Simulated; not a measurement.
# GeCP (doublet): from Hartree-Fock to the top rungs, cc-pVDZ

One table from this session's results is given with a row withheld; the runs are named, their logs left out.

Program: an electronic-structure code, Gaussian basis. Level of theory: cc-pVDZ, core rule «outside noble gas», up to 20 orbitals frozen. These are calculated values, not measurements.

The runs, in order: UHF; CCSD(T) on ROHF; CCSD(T) on UHF; BCCD(T) on ROHF; CISD as a restricted active space (open shells left free, so some higher excitations enter); CCSDT(Q) on ROHF; CCSDT(Q) on UHF; CASSCF and MRCISD+Q, 11 electrons in 11 orbitals; CASSCF and NEVPT2, 11 electrons in 11 orbitals.

20 further runs of the same task are left out: 11 that didn't finish, 9 set aside as unsound or not needed. Runs told in other sessions of the task aren't counted.

**The system**

The geometry is a PBE0/def2-TZVP stationary point (not a proven minimum). No spin-orbit coupling is included. The filled d shell of Ge may be among the frozen orbitals whatever the setting's name suggests.

3 atoms, charge 0, spin multiplicity 2.

Atoms are counted from 1 here; the program's logs count them from 0.

Bond lengths: Ge1–C2 1.858 Å, C2–P3 1.573 Å. Angles: Ge1–C2–P3 180.0°.

The first run:

Contents of in.yaml:

```yaml
crystal:
  periodic: [false, false, false]
  atoms:
    - {symbol: Ge, position_ang: [0.000000, 0.000000, 1.762900]}
    - {symbol: C, position_ang: [0.000000, 0.000000, -0.094700]}
    - {symbol: P, position_ang: [0.000000, 0.000000, -1.668200]}
basis:
  gaussian: {orbitals: cc-pVDZ}
magnetization: {spin_polarized: true, initial_magnetization: 1}
hamiltonian: {xc: hf}
output: {orbitals: {seedname: orbitals}}
```

The run is started by

```sh
> dft run in.yaml --threads 1 --pin off --events-out ev --progress --plain --max-ram 2393MiB
```

Among the steps run: UHF; CCSD(T) on ROHF; CCSD(T) on UHF; BCCD(T) on ROHF; CISD as a restricted active space (open shells left free, so some higher excitations enter); CCSDT(Q) on ROHF; CCSDT(Q) on UHF; CASSCF and MRCISD+Q, 11 electrons in 11 orbitals; CASSCF and NEVPT2, 11 electrons in 11 orbitals.

One of the session's tables, all rows but one given; the rest of the session is left out.

It belongs to the step «Misses and costs». 

| method | from RCCSDT(Q) (kcal/mol) |
| --- | --- |
| ROHF | +216.83 |
| UHF | +206.33 |
| RMP2 | +27.39 |
| UMP2 | +45.27 |
| RCCSD | +13.30 |
| UCCSD | +13.10 |
| RCCSD(T) | ? |
| UCCSD(T) | +2.80 |
| BCCD(T) | +1.76 |
| RCCSDT | +1.35 |
| UCCSDT | +1.21 |
| RCCSDT(Q) | 0 |
| UCCSDT(Q) | -0.09 |
| CASSCF valence | +126.12 |
| NEVPT2 valence | +29.56 |
| MRCISD valence | +12.37 |
| MRCISD+Q valence | +1.35 |

**Question.** Estimate the row for RCCSD(T).

As computed: from RCCSDT(Q) (kcal/mol): +1.83. In the column «from RCCSDT(Q) (kcal/mol)» it lies between BCCD(T) (+1.76) and UCCSD(T) (+2.80).

Not comparable, so not listed: CISD as a restricted active space (open shells left free, so some higher excitations enter) (they don't share determinant, frozen orbitals or solution with the rows shown, or repeat one).

Caveats from the session: The determinant of HF (⟨S²⟩ 1.31) is far from a pure spin state, so its energy mixes those of several spin states; that is harmless only where they are near-degenerate. The determinant of CCSD(T) (⟨S²⟩ 1.31) is far from a pure spin state, so its energy mixes those of several spin states; high orders of coupled cluster remove much of that, low ones don't. The determinant of CCSDT(Q) (⟨S²⟩ 1.31) is far from a pure spin state, so its energy mixes those of several spin states; high orders of coupled cluster remove much of that, low ones don't. The program flags UCCSD(T) as in doubt, so read those rows with care; the flags are large orbital response. Restricted and unrestricted rows rest on different reference determinants; a gap between their highest levels can come from leftover correlation error, from unlike frozen cores or from another state. Warnings in the runs' records: large orbital response.

Timing: 9 timed runs behind this (inputs of 3 atoms) took 2.8 to 66 s of wall time each (median 28 s), on one thread of Arm Neoverse V1. Among them: BCCD(T)/cc-pVDZ, 16 s; CCSD(T)/cc-pVDZ (2 runs), 19 to 35 s each; CCSDT(Q)/cc-pVDZ (2 runs), 58 to 66 s each. This isn't a like-for-like benchmark. The hosts were shared with other jobs. The program was a development build.
